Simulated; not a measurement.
# Eu (bcc): the equilibrium volume

At what volume is Eu (bcc) free of pressure? The run doesn't test whether this is the element's stable form.

Program: an electronic-structure code. Level of theory: DFT PBEsol, scalar-relativistic, plane waves, PAW. These are calculated values, not measurements.

### Step 1. The system as given

The structure is cubic, space group Im-3m (No. 229). The conventional cell has a = 4.610 Å, b = 4.610 Å, c = 4.610 Å, α = 90.00°, β = 90.00°, γ = 90.00°. Around Eu (site symmetry m-3m) lie 8 Eu at 3.99 Å.

Structure file:

```
CELL_PARAMETERS angstrom
-2.30500 2.30500 2.30500
2.30500 -2.30500 2.30500
2.30500 2.30500 -2.30500
ATOMIC_POSITIONS crystal
Eu 0.00000 0.00000 0.00000
```

The moments start at Eu 7.00 μB.

### Step 2. The first run

Contents of input.yaml:

```yaml
crystal:
  lattice:
    - [-2.305, 2.305, 2.305]
    - [2.305, -2.305, 2.305]
    - [2.305, 2.305, -2.305]
  atoms:
    - { symbol: Eu, position: [0.0, 0.0, 0.0], spin: 7.0 }
basis:
  ecutwfc: 420
  ecutrho_ratio: 4
kpoints:
  mp_grid: { grid: [14, 14, 14] }
hamiltonian:
  xc: pbesol
scf:
  occupations: { method: gaussian, width: 0.05 }
output:
  forces: true
  stress: true
  eigenvalues: true
  populations: true
magnetization:
  spin_polarized: true
```

The log of the run, shortened:

```text
Warning: RAYON_NUM_THREADS=4 ignored (pool sized by the plan → 4); use --threads N
Eu: projections on atomic orbitals take those of the free atom [Kr 4d10] 4f7 5s2 5p6 5d0 6s2, of charge +0.00 (hamiltonian.pseudopotentials.projection_atoms); the dataset's partial waves leave at most 1.0e-3 of an orbital's norm unspanned inside its sphere
[...]
Pseudopotentials: kind: paw
Pseudopotential: Eu, paw, valence charge 17, recommended cutoff 420 eV (normal), Eu.paw
Functional definition: PBEsol
[...]
Crystal: 1 atoms, lattice volume = 48.986 Å³
Basis set: ecut = 420 eV, 959 PW (Γ), exchange–correlation on 54×54×54 points (8 copies of the dense FFT grid, shifted against one another)
Bands: 16, of which v1, the nominal top of the filled ones, is band 9 counted from 1 (8 counted from 0)
Symmetry: 48 space group operations
Space group: Im-3m (ITA 229), of the structure as read, at distance tolerance 3.7e-5 Å
Magnetic group: BNS 229.140 (UNI 1642), of the structure as read, at distance tolerance 3.7e-5 Å
k-points: 104 of 2744
[...]
Starting moments: Σ|m| = 7 μB on 1 of 1 site
[...]
SCF iter   1: F=—  HF=-8663.198236 eV  |F-HF|=—  |Δ(HF+E_count)|=         —  Δρ=4.76e-2 (↑4.76e-2 ↓1.78e-2)  dr2=4.05e-1  dr2_m=4.53e-1  M=7.215 μB ∫|m|=7.215 μB  β_m=0.30  ethr=2.38e-3  ⟨swp⟩=1.0  Hψ=19936  notcnv=0
[...]
spin=Collinear: Kerker preconditioning applied to the charge; magnetization (m = ρ↑ − ρ↓) channel mixes plain (no charge-response kernel on spin).
[...]
SCF iter  11: F=-8664.299450 eV  HF=-8664.299450 eV  |F-HF|=3.69e-10  |Δ(HF+E_count)|=   1.94e-8  Δρ=1.70e-6 (↑1.70e-6 ↓7.80e-7)  dr2=1.47e-9  dr2_m=4.50e-10  M=7.338 μB ∫|m|=7.338 μB  ethr=4.01e-11  ⟨swp⟩=2.1  Hψ=11278  notcnv=0
[...]
the search or the solves at the SCF's close seem to have found levels that the self-consistency loop had missed (the run counts 1). By its estimate they hold under 1e-12 electrons; where the run keeps them, the occupations were computed again with them
SCF converged after 11 iterations
Magnetization: 7.3382 μB (12.1691 up, 4.8309 down)
Absolute magnetization: 7.3382 μB (∫|ρ↑−ρ↓|, with the PAW one-centre terms)
Spin contamination: 0.0041 ħ² per cell (⟨S²⟩ above its minimum at these occupations)
Per-site moments (μB) at R_I (Å): [(7.084650553081898, 1.6468555584715834)]
Free energy (F): -8664.299450 eV
[...]
E sigma→0 (E₀):  -8664.298389 eV
Entropy (-TS):   -0.002124 eV (-2.124 meV/atom)
Fermi energy:    7.525277 eV
[...]
--- Forces (eV/Å), atoms counted from 1 ---
  atom   1  Eu     0.00000000    -0.00000000     0.00000000
[...]
--- Stress (GPa, compression-positive) ---
       -2.570127      -0.000000      -0.000000
       -0.000000      -2.570127       0.000000
       -0.000000      -0.000000      -2.570127
  P = ⅓ Tr σ = -2.5701 GPa (-25.701 kbar)
--- Band table (eV; the first three rows and the last of 208) ---
  k-point 0 ↑: bands = ["-34.2152", "-12.8480", "-12.8480", "-12.8480", "3.3478", "6.9571", "6.9571", "6.9571", "7.0798", "7.0798", "7.0798", "7.1153", "9.1837", "9.1837", "9.1837", "10.6686"]
[...]
--- Löwdin populations: 1 site ---
  site symbol       q [e]    m [muB]
     0     Eu     16.9634     7.3249
  spilling = 0.002153 (of n_electrons = 17.000000)
```

Run time: 2.6 s. Hardware: 4 threads of an x86-64 CPU, shared host; peak memory 0.57 GiB.

This gives: volume 48.986 Å³/atom, pressure -2.57 GPa, no gap, moments in the atoms' spheres Eu 7.08 μB.

### Step 3. Next volume: 48.147 Å³/atom

input.yaml: that of step 2 with these lines changed.

```diff
@@ -2,7 +2,7 @@
   lattice:
-    - [-2.305, 2.305, 2.305]
-    - [2.305, -2.305, 2.305]
-    - [2.305, 2.305, -2.305]
+    - [-2.2917593269, 2.2917593269, 2.2917593269]
+    - [2.2917593269, -2.2917593269, 2.2917593269]
+    - [2.2917593269, 2.2917593269, -2.2917593269]
   atoms:
-    - { symbol: Eu, position: [0.0, 0.0, 0.0], spin: 7.0 }
+    - { symbol: Eu, position: [0.0, 0.0, 0.0], spin: 7.79 }
 basis:
```

The log of the run, shortened:

```text
Warning: where an SCF of this run starts from atoms to list the orders of its open shells, Eu (site 0, from 0) starts with 6.32 μB on its 4f shell and 0.68 μB on its 5d shell, in the place of the 7.79 μB that the deck gives it: its open shells can hold no more by Hund's first rule. To [...]
Warning: RAYON_NUM_THREADS=4 ignored (pool sized by the plan → 4); use --threads N
Eu: projections on atomic orbitals take those of the free atom [Kr 4d10] 4f7 5s2 5p6 5d0 6s2, of charge +0.00 (hamiltonian.pseudopotentials.projection_atoms); the dataset's partial waves leave at most 1.0e-3 of an orbital's norm unspanned inside its sphere
[...]
Pseudopotentials: kind: paw
Pseudopotential: Eu, paw, valence charge 17, recommended cutoff 420 eV (normal), Eu.paw
Functional definition: PBEsol
[...]
Crystal: 1 atoms, lattice volume = 48.147 Å³
Basis set: ecut = 420 eV, 959 PW (Γ), exchange–correlation on 54×54×54 points (8 copies of the dense FFT grid, shifted against one another)
[...]
SCF converged after 11 iterations
Magnetization: 7.3217 μB (12.1608 up, 4.8392 down)
Absolute magnetization: 7.3217 μB (∫|ρ↑−ρ↓|, with the PAW one-centre terms)
Spin contamination: 0.0041 ħ² per cell (⟨S²⟩ above its minimum at these occupations)
Per-site moments (μB) at R_I (Å): [(7.072964833168056, 1.6373954820756438)]
Free energy (F): -8664.312652 eV
[...]
E sigma→0 (E₀):  -8664.311633 eV
Entropy (-TS):   -0.002038 eV (-2.038 meV/atom)
Fermi energy:    7.687484 eV
[...]
--- Forces (eV/Å), atoms counted from 1 ---
  atom   1  Eu     0.00000000    -0.00000000    -0.00000000
[...]
--- Stress (GPa, compression-positive) ---
       -2.470142      -0.000000       0.000000
        0.000000      -2.470142       0.000000
        0.000000      -0.000000      -2.470142
  P = ⅓ Tr σ = -2.4701 GPa (-24.701 kbar)
--- Band table (eV; the first three rows and the last of 208) ---
  k-point 0 ↑: bands = ["-34.0374", "-12.6613", "-12.6613", "-12.6613", "3.4859", "7.1198", "7.1198", "7.1198", "7.2468", "7.2468", "7.2468", "7.2830", "9.3605", "9.3605", "9.3605", "10.8736", "10.8736"]
[...]
--- Löwdin populations: 1 site ---
  site symbol       q [e]    m [muB]
     0     Eu     16.9654     7.3093
  spilling = 0.002034 (of n_electrons = 17.000000)
```

Run time: 2.8 s. Hardware: 4 threads of an x86-64 CPU, shared host; peak memory 0.58 GiB.

Read off: volume 48.147 Å³/atom, pressure -2.47 GPa, no gap, moments in the atoms' spheres Eu 7.07 μB.

### Step 4. Volume 43.332 Å³/atom

Contents of input.yaml:

```yaml
crystal:
  lattice:
    - [-2.2126693022, 2.2126693022, 2.2126693022]
    - [2.2126693022, -2.2126693022, 2.2126693022]
    - [2.2126693022, 2.2126693022, -2.2126693022]
  atoms:
    - { symbol: Eu, position: [0.0, 0.0, 0.0], spin: 7.78 }
basis:
  ecutwfc: 420
  ecutrho_ratio: 4
kpoints:
  mp_grid: { grid: [14, 14, 14] }
hamiltonian:
  xc: pbesol
scf:
  occupations: { method: gaussian, width: 0.05 }
output:
  forces: true
  stress: true
  eigenvalues: true
  populations: true
magnetization:
  spin_polarized: true
```

The log of the run, shortened:

```text
Warning: where an SCF of this run starts from atoms to list the orders of its open shells, Eu (site 0, from 0) starts with 6.32 μB on its 4f shell and 0.68 μB on its 5d shell, in the place of the 7.78 μB that the deck gives it: its open shells can hold no more by Hund's first rule. To [...]
Warning: RAYON_NUM_THREADS=4 ignored (pool sized by the plan → 4); use --threads N
Eu: projections on atomic orbitals take those of the free atom [Kr 4d10] 4f7 5s2 5p6 5d0 6s2, of charge +0.00 (hamiltonian.pseudopotentials.projection_atoms); the dataset's partial waves leave at most 1.0e-3 of an orbital's norm unspanned inside its sphere
[...]
Pseudopotentials: kind: paw
Pseudopotential: Eu, paw, valence charge 17, recommended cutoff 420 eV (normal), Eu.paw
Functional definition: PBEsol
[...]
Crystal: 1 atoms, lattice volume = 43.332 Å³
Basis set: ecut = 420 eV, 887 PW (Γ), exchange–correlation on 54×54×54 points (8 copies of the dense FFT grid, shifted against one another)
[...]
SCF converged after 11 iterations
Magnetization: 7.2453 μB (12.1227 up, 4.8773 down)
Absolute magnetization: 7.2453 μB (∫|ρ↑−ρ↓|, with the PAW one-centre terms)
Spin contamination: 0.0042 ħ² per cell (⟨S²⟩ above its minimum at these occupations)
Per-site moments (μB) at R_I (Å): [(7.012793100575364, 1.5808879563503295)]
Free energy (F): -8664.376028 eV
[...]
E sigma→0 (E₀):  -8664.375282 eV
Entropy (-TS):   -0.001491 eV (-1.491 meV/atom)
Fermi energy:    8.715348 eV
[...]
--- Forces (eV/Å), atoms counted from 1 ---
  atom   1  Eu     0.00000000    -0.00000000     0.00000000
[...]
--- Stress (GPa, compression-positive) ---
       -1.658946      -0.000000       0.000000
       -0.000000      -1.658946       0.000000
        0.000000       0.000000      -1.658946
  P = ⅓ Tr σ = -1.6589 GPa (-16.589 kbar)
--- Band table (eV; the first three rows and the last of 208) ---
  k-point 0 ↑: bands = ["-32.9036", "-11.4641", "-11.4641", "-11.4641", "4.3836", "8.1570", "8.1570", "8.1570", "8.3148", "8.3148", "8.3148", "8.3557", "10.4890", "10.4890", "10.4890", "12.1854", "12.1854"]
[...]
--- Löwdin populations: 1 site ---
  site symbol       q [e]    m [muB]
     0     Eu     16.9757     7.2367
  spilling = 0.001431 (of n_electrons = 17.000000)
```

Wall time 2.7 s (4 threads of an x86-64 CPU, shared host); peak memory 0.58 GiB.

This gives: volume 43.332 Å³/atom, pressure -1.66 GPa, a metal on this mesh, moments in the atoms' spheres Eu 7.01 μB.

### Step 5. Stepping to 38.999 Å³/atom

Contents of input.yaml:

```yaml
crystal:
  lattice:
    - [-2.1363087229, 2.1363087229, 2.1363087229]
    - [2.1363087229, -2.1363087229, 2.1363087229]
    - [2.1363087229, 2.1363087229, -2.1363087229]
  atoms:
    - { symbol: Eu, position: [0.0, 0.0, 0.0], spin: 7.71 }
basis:
  ecutwfc: 420
  ecutrho_ratio: 4
kpoints:
  mp_grid: { grid: [14, 14, 14] }
hamiltonian:
  xc: pbesol
scf:
  occupations: { method: gaussian, width: 0.05 }
output:
  forces: true
  stress: true
  eigenvalues: true
  populations: true
magnetization:
  spin_polarized: true
```

The log of the run, shortened:

```text
Warning: where an SCF of this run starts from atoms to list the orders of its open shells, Eu (site 0, from 0) starts with 6.32 μB on its 4f shell and 0.68 μB on its 5d shell, in the place of the 7.71 μB that the deck gives it: its open shells can hold no more by Hund's first rule. To [...]
Warning: RAYON_NUM_THREADS=4 ignored (pool sized by the plan → 4); use --threads N
Eu: projections on atomic orbitals take those of the free atom [Kr 4d10] 4f7 5s2 5p6 5d0 6s2, of charge +0.00 (hamiltonian.pseudopotentials.projection_atoms); the dataset's partial waves leave at most 1.0e-3 of an orbital's norm unspanned inside its sphere
[...]
Pseudopotentials: kind: paw
Pseudopotential: Eu, paw, valence charge 17, recommended cutoff 420 eV (normal), Eu.paw
Functional definition: PBEsol
[...]
Crystal: 1 atoms, lattice volume = 38.999 Å³
Basis set: ecut = 420 eV, 767 PW (Γ), exchange–correlation on 50×50×50 points (8 copies of the dense FFT grid, shifted against one another)
[...]
SCF converged after 10 iterations
Magnetization: 7.2158 μB (12.1079 up, 4.8921 down)
Absolute magnetization: 7.2158 μB (∫|ρ↑−ρ↓|, with the PAW one-centre terms)
Spin contamination: 0.0042 ħ² per cell (⟨S²⟩ above its minimum at these occupations)
Per-site moments (μB) at R_I (Å): [(6.974475083529941, 1.5263305400950953)]
Free energy (F): -8664.405923 eV
[...]
E sigma→0 (E₀):  -8664.405270 eV
Entropy (-TS):   -0.001306 eV (-1.306 meV/atom)
Fermi energy:    9.841808 eV
[...]
--- Forces (eV/Å), atoms counted from 1 ---
  atom   1  Eu     0.00000000    -0.00000000    -0.00000000
[...]
--- Stress (GPa, compression-positive) ---
       -0.420002       0.000000      -0.000000
       -0.000000      -0.420002      -0.000000
       -0.000000       0.000000      -0.420002
  P = ⅓ Tr σ = -0.4200 GPa (-4.200 kbar)
--- Band table (eV; the first three rows and the last of 208) ---
  k-point 0 ↑: bands = ["-31.6763", "-10.1540", "-10.1540", "-10.1540", "5.3872", "9.2845", "9.2845", "9.2845", "9.4811", "9.4811", "9.4811", "9.5286", "11.7126", "11.7126", "11.7126", "13.6098", "13.6098"]
[...]
--- Löwdin populations: 1 site ---
  site symbol       q [e]    m [muB]
     0     Eu     16.9829     7.2090
  spilling = 0.001004 (of n_electrons = 17.000000)
```

It took 2.7 s on 4 threads of an x86-64 CPU, shared host; peak memory 0.56 GiB.

In short: volume 38.999 Å³/atom, pressure -0.42 GPa, metallic, moments in the atoms' spheres Eu 6.97 μB.

### Step 6. Volume 37.969 Å³/atom

Contents of input.yaml:

```yaml
crystal:
  lattice:
    - [-2.1173340907, 2.1173340907, 2.1173340907]
    - [2.1173340907, -2.1173340907, 2.1173340907]
    - [2.1173340907, 2.1173340907, -2.1173340907]
  atoms:
    - { symbol: Eu, position: [0.0, 0.0, 0.0], spin: 7.67 }
basis:
  ecutwfc: 420
  ecutrho_ratio: 4
kpoints:
  mp_grid: { grid: [14, 14, 14] }
hamiltonian:
  xc: pbesol
scf:
  occupations: { method: gaussian, width: 0.05 }
output:
  forces: true
  stress: true
  eigenvalues: true
  populations: true
magnetization:
  spin_polarized: true
```

The log of the run, shortened:

```text
Warning: where an SCF of this run starts from atoms to list the orders of its open shells, Eu (site 0, from 0) starts with 6.32 μB on its 4f shell and 0.68 μB on its 5d shell, in the place of the 7.67 μB that the deck gives it: its open shells can hold no more by Hund's first rule. To [...]
Warning: RAYON_NUM_THREADS=4 ignored (pool sized by the plan → 4); use --threads N
Eu: projections on atomic orbitals take those of the free atom [Kr 4d10] 4f7 5s2 5p6 5d0 6s2, of charge +0.00 (hamiltonian.pseudopotentials.projection_atoms); the dataset's partial waves leave at most 1.0e-3 of an orbital's norm unspanned inside its sphere
[...]
Pseudopotentials: kind: paw
Pseudopotential: Eu, paw, valence charge 17, recommended cutoff 420 eV (normal), Eu.paw
Functional definition: PBEsol
[...]
Crystal: 1 atoms, lattice volume = 37.969 Å³
Basis set: ecut = 420 eV, 767 PW (Γ), exchange–correlation on 50×50×50 points (8 copies of the dense FFT grid, shifted against one another)
[...]
SCF converged after 10 iterations
Magnetization: 7.2105 μB (12.1053 up, 4.8947 down)
Absolute magnetization: 7.2105 μB (∫|ρ↑−ρ↓|, with the PAW one-centre terms)
Spin contamination: 0.0043 ħ² per cell (⟨S²⟩ above its minimum at these occupations)
Per-site moments (μB) at R_I (Å): [(6.965808979682685, 1.5127737164471455)]
Free energy (F): -8664.407317 eV
[...]
E sigma→0 (E₀):  -8664.406621 eV
Entropy (-TS):   -0.001392 eV (-1.392 meV/atom)
Fermi energy:    10.151348 eV
[...]
--- Forces (eV/Å), atoms counted from 1 ---
  atom   1  Eu     0.00000000    -0.00000000     0.00000000
[...]
--- Stress (GPa, compression-positive) ---
       -0.002781      -0.000000       0.000000
       -0.000000      -0.002781       0.000000
       -0.000000       0.000000      -0.002781
  P = ⅓ Tr σ = -0.0028 GPa (-0.028 kbar)
--- Band table (eV; the first three rows and the last of 208) ---
  k-point 0 ↑: bands = ["-31.3485", "-9.8012", "-9.8012", "-9.8012", "5.6634", "9.5873", "9.5873", "9.5873", "9.7950", "9.7950", "9.7950", "9.8448", "12.0413", "12.0413", "12.0413", "13.9915", "13.9915"]
[...]
--- Löwdin populations: 1 site ---
  site symbol       q [e]    m [muB]
     0     Eu     16.9843     7.2041
  spilling = 0.000921 (of n_electrons = 17.000000)
```

Run time: 2.6 s. Hardware: 4 threads of an x86-64 CPU, shared host; peak memory 0.57 GiB.

Result: volume 37.969 Å³/atom, pressure 0.00 GPa, metallic, moments in the atoms' spheres Eu 6.97 μB.

### Step 7. The volume search in one table

| step | level | mesh | relaxed | volume (Å³/atom) | pressure (GPa) |
| --- | --- | --- | --- | --- | --- |
| 2 | PBEsol | 14×14×14 | nothing | 48.986 | -2.57 |
| 3 | PBEsol | 14×14×14 | nothing | 48.147 | -2.47 |
| 4 | PBEsol | 14×14×14 | nothing | 43.332 | -1.66 |
| 5 | PBEsol | 14×14×14 | nothing | 38.999 | -0.42 |
| 6 | PBEsol | 14×14×14 | nothing | 37.969 | 0.00 |

How the cell compares, before and after:

| cell as typed | before | after | change |
| --- | --- | --- | --- |
| a (Å) | 3.992 | 3.667 | -8.1 % |
| b (Å) | 3.992 | 3.667 | -8.1 % |
| c (Å) | 3.992 | 3.667 | -8.1 % |
| volume (Å³/atom) | 48.986 | 37.969 | -22.5 % |
| shortest distance (Å) | 3.992 | 3.667 | -8.1 % |
| space group | Im-3m | Im-3m | same |

### Step 8. What came out

| quantity | value |
| --- | --- |
| volume | 37.969 Å³/atom |
| pressure | 0.00 GPa |
| conventional cell | a = 4.235 Å, b = 4.235 Å, c = 4.235 Å, α = 90.00°, β = 90.00°, γ = 90.00° |
| gap on the mesh | none (metal) |
| spin moments in spheres | Eu 6.97 μB |

What this shows: Over the 5 runs shown the cell moved from 48.99 to 37.97 Å³/atom, a change of -22.5 %, where the pressure is zero within 0.01 GPa. Without a U the 4f levels lie nearer the Fermi level than in photoemission. Spin–orbit coupling, which splits the 4f levels, is left out.
